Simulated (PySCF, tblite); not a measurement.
# C6H7BOS: geometry, infrared bands and NMR shifts

Aim: predict the infrared bands and NMR shifts of C6H7BOS (`C#C/C=C\SBOC=C`).

The runs use tblite 0.8.0 and PySCF 2.14.0, with density-fitted response routines of our own; the level of theory stands in each step. All values are computed, except where a source is named. Atoms count from 0, in the outputs and in this text.

### Step 1. Starting geometry

16 atoms, charge 0, multiplicity 1; geometry from: force field or distance geometry start.

Bonds of the start (Å): C0–C1 1.21, C1–C2 1.43, C2–C3 1.33, C3–S4 1.79, S4–B5 1.90, B5–O6 1.46, O6–C7 1.37, C7–C8 1.32, C0–H9 1.08, C2–H10 1.09, C3–H11 1.10, B5–H12 1.17, C7–H13 1.09, C8–H14 1.07, C8–H15 1.10.

### Step 2. Relaxing the molecule with GFN2-xTB

What the job is given:

```
{"job": {"kind": "relax", "xc": "GFN2-xTB", "basis": "xTB"}, "charge": 0, "multiplicity": 1}
C      3.898400     1.450400     0.424700
C      3.443100     0.467600    -0.111900
C      2.953000    -0.728500    -0.728800
C      1.657900    -0.825400    -1.010900
S      0.484600     0.462300    -0.603100
B     -1.214700    -0.236600    -1.078600
O     -2.216200    -0.376100    -0.019600
C     -2.922200     0.652700     0.550800
C     -3.395700     0.642700     1.787000
H      4.272600     2.348200     0.888700
H      3.619700    -1.548000    -0.992900
H      1.339400    -1.765100    -1.479800
H     -1.584100    -0.151400    -2.184900
H     -3.117300     1.526900    -0.064600
H     -3.269200    -0.166100     2.474400
H     -3.956800     1.522900     2.138100
```

The run is started by

```bash
$ OMP_NUM_THREADS=1 python probes_run.py task.json out
```

The driver reads the jobs from task.json and runs them one after another.

Standard output:

```text
step      E/eV     max force
  0    -675.88726    2.778
  1    -676.13597    1.643
  2    -676.22266    2.464
  3    -676.29288    2.380
  4    -676.32762    1.258
  5    -676.37512    0.544
  6    -676.41343    0.521
  7    -676.44644    0.522
  8    -676.49595    0.561
  9    -676.52864    0.531
 10    -676.57050    0.546
 11    -676.61650    0.663
 12    -676.67532    0.732
 13    -676.75027    0.816
 14    -676.82606    0.841
 15    -676.90364    0.730
 16    -676.97985    0.769
 17    -677.04445    0.782
 18    -677.06179    0.553
 19    -677.09252    0.449
 20    -677.10759    0.355
 21    -677.13398    0.272
 22    -677.14751    0.341
 23    -677.17039    0.488
 24    -677.19128    0.443
 25    -677.20798    0.306
 26    -677.21743    0.229
 27    -677.22504    0.210
 28    -677.23184    0.254
 29    -677.23784    0.168
 30    -677.24227    0.190
 31    -677.24618    0.159
 32    -677.25020    0.208
 33    -677.25457    0.205
 34    -677.25948    0.235
 35    -677.26536    0.263
 36    -677.27210    0.218
 37    -677.27817    0.160
 38    -677.28177    0.147
 39    -677.28373    0.116
 40    -677.28552    0.126
 41    -677.28803    0.165
 42    -677.29110    0.160
 43    -677.29375    0.125
 44    -677.29554    0.106
 45    -677.29701    0.090
 46    -677.29833    0.081
 47    -677.29932    0.067
 48    -677.29991    0.052
 49    -677.30034    0.058
 50    -677.30082    0.058
 51    -677.30138    0.053
 52    -677.30186    0.059
 53    -677.30226    0.063
 54    -677.30268    0.054
 55    -677.30320    0.061
 56    -677.30371    0.068
 57    -677.30405    0.043
 58    -677.30425    0.036
 59    -677.30445    0.042
 60    -677.30476    0.049
 61    -677.30518    0.054
 62    -677.30560    0.042
 63    -677.30590    0.034
 64    -677.30611    0.031
 65    -677.30631    0.034
 66    -677.30655    0.038
 67    -677.30682    0.044
 68    -677.30713    0.054
 69    -677.30751    0.059
 70    -677.30806    0.063
 71    -677.30891    0.094
 72    -677.31015    0.120
 73    -677.31170    0.106
 74    -677.31325    0.124
 75    -677.31473    0.127
 76    -677.31655    0.120
 77    -677.31900    0.186
 78    -677.32146    0.180
 79    -677.32347    0.094
 80    -677.32483    0.114
 81    -677.32563    0.071
 82    -677.32618    0.062
 83    -677.32693    0.074
 84    -677.32763    0.060
 85    -677.32803    0.042
 86    -677.32837    0.086
 87    -677.32864    0.049
 88    -677.32894    0.038
 89    -677.32914    0.042
 90    -677.32937    0.070
 91    -677.32967    0.066
 92    -677.33011    0.063
 93    -677.33075    0.072
 94    -677.33154    0.089
 95    -677.33245    0.136
 96    -677.33379    0.205
 97    -677.33128    0.408
 98    -677.33683    0.135
 99    -677.33867    0.102
100    -677.34202    0.211
101    -677.34284    0.229
102    -677.34422    0.069
103    -677.34572    0.107
104    -677.34818    0.216
105    -677.35171    0.245
106    -677.35477    0.127
107    -677.35576    0.083
108    -677.35653    0.110
109    -677.35687    0.050
110    -677.35706    0.097
111    -677.35725    0.040
112    -677.35736    0.032
113    -677.35754    0.044
114    -677.35772    0.066
115    -677.35785    0.054
116    -677.35795    0.036
117    -677.35804    0.037
118    -677.35811    0.023
119    -677.35820    0.019
120    -677.35830    0.035
121    -677.35845    0.055
122    -677.35861    0.051
123    -677.35872    0.044
124    -677.35889    0.043
125    -677.35905    0.042
126    -677.35939    0.047
127    -677.35954    0.039
128    -677.35976    0.035
129    -677.35987    0.031
130    -677.35987    0.044
131    -677.36002    0.023
132    -677.36010    0.031
133    -677.36051    0.074
134    -677.36080    0.049
135    -677.36118    0.047
136    -677.35444    0.388
137    -677.36151    0.111
138    -677.36174    0.043
139    -677.36219    0.054
140    -677.35814    0.366
141    -677.36260    0.029
142    -677.36285    0.029
143    -677.36063    0.308
144    -677.36334    0.027
145    -677.36363    0.028
146    -677.36255    0.265
147    -677.36411    0.034
148    -677.36437    0.044
149    -677.36426    0.214
150    -677.36500    0.055
151    -677.36527    0.050
152    -677.36584    0.198
153    -677.36660    0.042
154    -677.36696    0.036
155    -677.36731    0.097
156    -677.36756    0.036
157    -677.36767    0.030
158    -677.36782    0.011
159    -677.36784    0.014
160    -677.36786    0.012
161    -677.36787    0.016
162    -677.36788    0.015
163    -677.36790    0.012
164    -677.36793    0.014
165    -677.36798    0.015
166    -677.36805    0.024
167    -677.36814    0.028
168    -677.36822    0.025
169    -677.36829    0.020
170    -677.36834    0.015
171    -677.36837    0.014
172    -677.36840    0.011
173    -677.36842    0.010
```

Step by step: (not every step is listed) (the energy doesn't fall at every step)

```csv
step,energy from step 0 (eV),largest force (eV/Å)
0,0.0000,2.7776
1,-0.2487,1.6425
2,-0.3354,2.4643
3,-0.4056,2.3796
4,-0.4404,1.2579
5,-0.4879,0.5441
6,-0.5262,0.5210
7,-0.5592,0.5220
8,-0.6087,0.5605
24,-1.3040,0.4426
40,-1.3983,0.1262
56,-1.4165,0.0684
72,-1.4229,0.1195
88,-1.4417,0.0377
104,-1.4609,0.2157
120,-1.4710,0.0349
136,-1.4672,0.3877
152,-1.4786,0.1981
168,-1.4810,0.0253
169,-1.4810,0.0199
170,-1.4811,0.0154
171,-1.4811,0.0140
172,-1.4811,0.0108
173,-1.4812,0.0099
```

Close pairs (by a distance rule), those that changed most:

```csv
bond,before (Å),after (Å),change (Å)
B5–O6,1.464,1.326,-0.138
S4–B5,1.898,1.813,-0.085
C3–S4,1.789,1.759,-0.030
C0–H9,1.078,1.049,-0.029
C8–H15,1.101,1.074,-0.027
C1–C2,1.432,1.405,-0.027
C3–H11,1.097,1.078,-0.019
O6–C7,1.372,1.361,-0.011
```

The end geometry stands in the next job.

### Step 3. Harmonic vibrations with GFN2-xTB

What the job is given:

```
{"job": {"kind": "ir", "xc": "GFN2-xTB", "basis": "xTB"}, "charge": 0, "multiplicity": 1}
C      3.703831     1.152181     0.932510
C      3.226540     0.416622     0.110949
C      2.695183    -0.453790    -0.856215
C      1.390290    -0.662039    -1.049004
S      0.132229     0.126894    -0.106456
B     -1.370429    -0.546661    -0.865251
O     -2.613114    -0.189023    -0.569816
C     -3.132137     0.671923     0.346983
C     -2.555336     1.098993     1.456539
H      4.109754     1.801315     1.649259
H      3.415002    -0.977631    -1.472829
H      1.034438    -1.340985    -1.807587
H     -1.260211    -1.349698    -1.711780
H     -4.139970     0.960056     0.071242
H     -1.561950     0.804348     1.744328
H     -3.081717     1.763923     2.115716
```

Standard output:

```text
mode    cm-1     km/mol
  1      20.9      0.08
  2      44.4      0.74
  3      63.2      0.69
  4      67.3      1.18
  5     131.2      0.87
  6     191.1      0.02
  7     238.7      2.94
  8     291.2      0.01
  9     303.8      6.58
 10     355.9      4.10
 11     440.0      0.20
 12     553.9      2.66
 13     577.0     12.11
 14     621.7     31.78
 15     667.1     27.71
 16     682.6     13.94
 17     705.9    120.20
 18     715.1     34.88
 19     755.2      4.39
 20     781.1      1.85
 21     854.3      0.22
 22     856.4     14.44
 23     894.1     38.14
 24     993.1     22.11
 25    1003.0      2.36
 26    1054.5     38.27
 27    1111.9    193.98
 28    1180.5      2.75
 29    1267.0    364.77
 30    1289.0     31.38
 31    1329.0    318.19
 32    1381.9     10.54
 33    1612.5     34.87
 34    1684.8     74.09
 35    2248.2      0.01
 36    2613.8    105.47
 37    3038.2     17.53
 38    3040.2     31.89
 39    3079.7     21.71
 40    3127.6      5.54
 41    3162.5     33.71
 42    3397.8      5.73
```

Which atoms move in the most intense modes:

```csv
cm⁻¹,km/mol,atoms
706,120.2,"B5 48 %, S4 24 %, C3 10 %"
894,38.1,"H15 19 %, O6 19 %, C8 15 %, H12 14 %"
1054,38.3,"H12 32 %, C7 16 %, H15 15 %, H14 12 %"
1112,194.0,"H12 45 %, B5 21 %, C7 14 %"
1267,364.8,"H13 33 %, O6 21 %, B5 19 %, C7 10 %"
1329,318.2,"H13 50 %, O6 29 %, B5 18 %"
1685,74.1,"C7 50 %, C8 42 %"
2614,105.5,H12 92 %
```

### Step 4. Shielding tensors: PBE0/pcSseg-1

Settings changed since step 3:

```diff
@@ -1,2 +1,2 @@
-{"job": {"kind": "ir", "xc": "GFN2-xTB", "basis": "xTB"}, "charge": 0, "multiplicity": 1}
+{"job": {"kind": "nmr", "xc": "PBE0", "basis": "pcSseg-1"}, "charge": 0, "multiplicity": 1}
 C      3.703831     1.152181     0.932510
```

Method: GIAO PBE0/pcSseg-1 NMR shielding, non-relativistic, gas phase.

Standard output:

```text
coarse grid: 14656 points
cycle   1  E = -730.3181064213  dE =  1.414e+00  |g| = 6.029e-01  |ddm| = 3.898e+00
cycle   2  E = -730.2648502460  dE =  5.326e-02  |g| = 8.047e-01  |ddm| = 1.154e+00
cycle   3  E = -730.3911337356  dE = -1.263e-01  |g| = 1.311e-01  |ddm| = 6.916e-01
cycle   4  E = -730.3943885458  dE = -3.255e-03  |g| = 5.181e-02  |ddm| = 1.354e-01
cycle   5  E = -730.3949752086  dE = -5.867e-04  |g| = 2.063e-02  |ddm| = 5.083e-02
cycle   6  E = -730.3950723015  dE = -9.709e-05  |g| = 7.280e-03  |ddm| = 2.009e-02
cycle   7  E = -730.3950841919  dE = -1.189e-05  |g| = 2.591e-03  |ddm| = 6.401e-03
cycle   8  E = -730.3950858542  dE = -1.662e-06  |g| = 4.356e-04  |ddm| = 2.236e-03
final grid: 139016 points
cycle   9  E = -730.4624365673  dE = -3.717e-05  |g| = 1.062e-02  |ddm| = 4.329e-02
cycle  10  E = -730.4624197738  dE =  1.679e-05  |g| = 1.424e-02  |ddm| = 1.891e-02
cycle  11  E = -730.4624599256  dE = -4.015e-05  |g| = 2.321e-03  |ddm| = 1.165e-02
cycle  12  E = -730.4624611767  dE = -1.251e-06  |g| = 5.222e-04  |ddm| = 2.173e-03
cycle  13  E = -730.4624612385  dE = -6.180e-08  |g| = 1.961e-04  |ddm| = 5.223e-04
cycle  14  E = -730.4624612462  dE = -7.709e-09  |g| = 7.065e-05  |ddm| = 1.885e-04
cycle  15  E = -730.4624612475  dE = -1.251e-09  |g| = 1.919e-05  |ddm| = 8.495e-05
cycle  16  E = -730.4624612475  dE = -8.754e-11  |g| = 5.663e-06  |ddm| = 1.912e-05
converged SCF energy = -730.4624612475

GIAO shielding tensors (ppm)
atom      isotropic    diamagn.    paramagn.     s11        s22        s33       span
  0 C       89.163     261.347    -172.184     32.624     47.799    187.065    154.442
  1 C      103.389     255.496    -152.108      3.233      7.827    299.106    295.873
  2 C       70.568     255.157    -184.588    -33.771     87.462    158.014    191.785
  3 C       36.959     262.386    -225.427    -72.717     48.525    135.070    207.787
  4 S      395.326    1062.357    -667.031    285.642    324.813    575.524    289.882
  5 B       58.780     198.833    -140.053     18.477     65.443     92.421     73.944
  6 O      111.873     391.108    -279.235    -27.305     34.402    328.522    355.827
  7 C       32.063     247.317    -215.254    -75.669     70.709    101.149    176.818
  8 C       80.618     260.621    -180.002    -27.940    102.186    167.608    195.548
  9 H       28.459      35.187      -6.728     24.659     25.362     35.356     10.698
 10 H       25.712      26.746      -1.034     22.161     26.234     28.740      6.579
 11 H       25.107      32.276      -7.169     22.820     24.337     28.162      5.342
 12 H       25.990      31.603      -5.613     23.472     24.323     30.173      6.702
 13 H       24.840      26.728      -1.888     21.412     25.576     27.532      6.120
 14 H       26.285      35.482      -9.197     22.249     26.976     29.629      7.379
 15 H       26.571      28.382      -1.811     24.912     26.270     28.530      3.617
```

Wall time 38 s (1 thread of Arm Neoverse V2, shared host); peak memory 0.85 GiB.

The references, computed at this level on geometries of the same kind, shield at (ppm): 1H TMS 31.72, 13C TMS 186.9, 17O H2O 336.1, 11B BF3·OEt2 100.1, 33S CS2 504. Their shielding less the atom's gives the shift. The references are single molecules in the gas phase, so shifts against H2O, NH3, PH3, H3PO4 or CFCl3 are not on the usual liquid scales and can be off by tens of ppm.

```csv
atoms,environment,σ (ppm),δ (ppm),δ scaled to CDCl3
C7,alkene carbon bearing oxygen,32.1,154.9,149.2
C3,alkene CH,37.0,150.0,140.0
C2,alkene CH,70.6,116.4,111.6
C8,β carbon of an enol-ether or enamine type C=C,80.6,106.3,101.8
C0,terminal alkyne carbon,89.2,97.8,93.5
C1,alkyne carbon,103.4,83.5,79.6
H13,hydrogen on an alkene carbon bearing oxygen,24.84,6.88,6.59
H11,hydrogen on an alkene CH,25.11,6.61,6.34
H10,hydrogen on an alkene CH,25.71,6.01,5.77
H12,"hydrogen on a boron bonded to O, S",25.99,5.73,–
H14,hydrogen on a β carbon of an enol-ether or enamine type C=C,26.28,5.43,5.23
H15,hydrogen on a β carbon of an enol-ether or enamine type C=C,26.57,5.15,4.96
H9,hydrogen on a terminal alkyne carbon,28.46,3.26,3.18
S4,"sulfur bonded to C, B",395,108,–
B5,"boron bonded to O, S, H",58.8,41.3,–
O6,"oxygen bonded to C, B",111.9,224.2,–
```

The scaled column applies a straight-line fit of computed shieldings to shifts measured in CDCl3, with any fitted terms for Cl, Br or S neighbours (root-mean-square error 0.16 ppm for H, 1.9 ppm for C).

The run also stored atomic charges by several schemes (e):

```csv
atoms,Mulliken,IAO,Hirshfeld,ESP fit
C0,-0.33,-0.23,-0.10,-0.49
C1,0.26,-0.03,-0.05,0.19
C2,-0.14,-0.18,-0.05,-0.24
C3,-0.25,-0.23,-0.04,-0.12
S4,-0.07,0.14,0.02,-0.17
B5,0.37,0.11,0.14,0.45
O6,-0.43,-0.32,-0.14,-0.35
C7,0.09,0.06,0.04,0.18
C8,-0.24,-0.37,-0.12,-0.57
```

Mayer bond orders: C0–C1 2.39, C1–C2 1.11, C2–C3 1.81, C3–S4 1.07, S4–B5 1.09, B5–O6 1.21, O6–C7 0.94, C7–C8 1.95.

### Step 5. Outcome

| quantity | value |
| --- | --- |
| strongest single infrared mode (GFN2-xTB) | 1267 cm⁻¹, 365 km/mol |
| zero-point energy (GFN2-xTB) | 69.2 kcal/mol |
| 13C shifts against TMS (PBE0/pcSseg-1) | 154.9, 150.0, 116.4, 106.3, 97.8, 83.5 ppm |
| 1H shifts against TMS (PBE0/pcSseg-1) | 6.88, 6.61, 6.01, 5.73, 5.43, 5.15, 3.26 ppm |
| 33S shifts against CS2 (PBE0/pcSseg-1) | 108 ppm |
| 11B shifts against BF3·OEt2 (PBE0/pcSseg-1) | 41.3 ppm |
| 17O shifts against H2O (PBE0/pcSseg-1) | 224.2 ppm |

What this shows: The optimisation took 173 steps and gained 1.481 eV; among the close pairs (by a distance rule), B5–O6 changed most, from 1.464 to 1.326 Å. All 42 modes are real, so the xTB geometry is a minimum. The strongest single mode, at 1267 cm⁻¹, moves mainly H13, O6 and B5. Unscaled tight-binding wavenumbers are off by several per cent, some by more. Its intensities can rank the bands wrongly. At PBE0/pcSseg-1: The widest tensor belongs to O6: span 356 ppm, with a paramagnetic part of -279 ppm.
